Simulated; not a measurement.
# LuHg3Te3: one candidate of a structure search

Aim: relax a trial structure of LuHg3Te3 and see where it ends.

Computed with an electronic-structure code (DFT PBE, scalar-relativistic, plane waves, PAW, unless a step's input says otherwise).

### 1 Starting point

Symmetry: Pm-3m, No. 221, cubic system. Conventional cell: a = 5.984 Å, b = 5.984 Å, c = 5.984 Å, α = 90.00°, β = 90.00°, γ = 90.00°. Lu (site symmetry m-3m) has 6 Hg at 2.99 Å as nearest neighbours. Hg (site symmetry 4/mmm) is surrounded by 2 Lu at 2.99 Å and 4 Te at 2.99 Å. Te (site symmetry 4/mmm) is surrounded by 4 Hg at 2.99 Å.

As a file:

```cif
data_structure
_symmetry_space_group_name_H-M 'Pm-3m'
_symmetry_Int_Tables_number 221
_cell_length_a 5.9839
_cell_length_b 5.9839
_cell_length_c 5.9839
_cell_angle_alpha 90.000
_cell_angle_beta 90.000
_cell_angle_gamma 90.000
_cell_volume 214.26
loop_
_atom_site_label
_atom_site_type_symbol
_atom_site_symmetry_multiplicity
_atom_site_Wyckoff_symbol
_atom_site_fract_x
_atom_site_fract_y
_atom_site_fract_z
_atom_site_occupancy
Lu1 Lu 1 a 0.00000 0.00000 0.00000 1
Hg1 Hg 3 d 0.50000 0.00000 0.00000 1
Te1 Te 3 c 0.00000 0.50000 0.50000 1
```

The cell is invented: species swapped into a database cell of Ca3PCl3 (Pm-3m, No. 221), with Hg on the Ca sites, Lu on the P sites and Te on the Cl sites. The dimensions are guesses.

### 2 The guess as it stands, on a coarse mesh

input.yaml reads:

```yaml
crystal:
  lattice:
    - [5.98388386, 0.0, 0.0]
    - [0.0, 5.98388386, 0.0]
    - [0.0, 0.0, 5.98388386]
  atoms:
    - { symbol: Lu, position: [0.0, 0.0, 0.0] }
    - { symbol: Hg, position: [0.5, 0.0, 0.0] }
    - { symbol: Hg, position: [0.0, 0.5, 0.0] }
    - { symbol: Hg, position: [0.0, 0.0, 0.5] }
    - { symbol: Te, position: [0.0, 0.5, 0.5] }
    - { symbol: Te, position: [0.5, 0.0, 0.5] }
    - { symbol: Te, position: [0.5, 0.5, 0.0] }
basis:
  ecutwfc: 420
kpoints:
  mp_grid: { grid: [4, 4, 4] }
hamiltonian:
  xc: pbe
scf:
  occupations: { method: gaussian, width: 0.1 }
  lower_state_search: "off"
output:
  forces: true
  stress: true
  eigenvalues: true
```

Run with:

```
> dft run input.yaml --threads 1 --pin off --max-ram 2048MiB --backend cpu --events-out ev --progress --plain --runs-dir out
```

What it wrote, shortened:

```text
[...]
SCF converged after 8 iterations
Free energy (F): -77111.442101 eV
[...]
E sigma→0 (E₀):  -77111.426378 eV
Entropy (-TS):   -0.031445 eV (-4.492 meV/atom)
Fermi energy:    10.369780 eV
[...]
--- Forces (eV/Å), atoms counted from 1 ---
  atom   1  Lu    -0.00000000     0.00000000     0.00000000
  atom   2  Hg     0.00000000    -0.00000000     0.00000000
  atom   3  Hg     0.00000000    -0.00000000    -0.00000000
  atom   4  Hg     0.00000000     0.00000000     0.00000000
  atom   5  Te     0.00000000     0.00000000     0.00000000
  atom   6  Te     0.00000000    -0.00000000    -0.00000000
  atom   7  Te     0.00000000    -0.00000000     0.00000000
[...]
--- Stress (GPa, compression-positive) ---
        1.786706      -0.000000       0.000000
       -0.000000       1.786706       0.000000
        0.000000       0.000000       1.786706
  P = ⅓ Tr σ = 1.7867 GPa (17.867 kbar)
--- Band table (eV; the first three rows and the last of 10) ---
[...]
```

Run time: 3.9 s. Hardware: 1 thread of AMD EPYC 9R45 (Zen 5), shared host; peak memory 0.6 GiB.

The probe gives pressure 1.8 GPa, largest force 0.00 eV/Å, gap on this mesh none (metal). The coarse relaxation is skipped.

(Part 1 of 3 ends here.)
